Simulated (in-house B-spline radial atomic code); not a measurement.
# Ds³⁺: ionisation energy by several methods

One table from this session's results is given with a row withheld; the runs are named, their logs left out.

Program: in-house B-spline radial atomic code version 1. Level of theory: scalar-relativistic (X2C), several functionals, spin-polarised; spherical all-electron atom at the radial basis limit. These are calculated values, not measurements, unless marked.

**The system**

```
element       : darmstadtium (Z = 110)
charge        : +3
electrons     : 107
configuration : [Rn] 5f14 6d5 7s2
nucleus       : Fermi, rms radius 6.052 fm
```

The outer shells:

[Rn] 5f14 6d5 7s2
```
[Rn] core
5f [↑↓][↑↓][↑↓][↑↓][↑↓][↑↓][↑↓]
6d [↑ ][↑ ][↑ ][↑ ][↑ ]
7s [↑↓]
```

Where spins are not typed, each open shell is filled with up spins first.

The configuration is taken from the isoelectronic series, and need not be the lowest at this charge.

Set-up of the first run:

The run's settings:

```ini
Z = 110
electrons = 107.0
configuration = [Rn] 5f14 6d5 7s2
hamiltonian = x2c
method = pw91,pw91
spin_polarised = True
nucleus = fermi
rms_radius = 6.0522139476378785
mass_number = 282
atomic_mass = 282.166174
speed_of_light = 137.035999084
```

Steps of the session up to this table: PW91, a GGA; CAM-B3LYP, a range-separated hybrid; LC-ωPBE, a range-separated hybrid; LDA (VWN5); revTPSS, a meta-GGA; ωB97X, a range-separated hybrid.

One table of the session follows, with a row left open; its other results are not shown here.

| method | ΔSCF (eV) |
| --- | --- |
| LDA (VWN5) | 40.234 |
| PW91 | ? |
| revTPSS | 39.216 |
| CAM-B3LYP | 39.934 |
| LC-ωPBE | 39.166 |
| ωB97X | 40.230 |

Estimate the missing values for PW91.

**Answer.** ΔSCF (eV): 39.665. In the column «ΔSCF (eV)» it lies between revTPSS (39.216) and CAM-B3LYP (39.934).

Limits of these values: Relativistic terms that a run leaves out are large in so heavy an atom.

Run times: 6 timed runs behind this needed 0.43 to 6.5 s of wall time each (median 3.1 s), on one thread (processor not recorded).
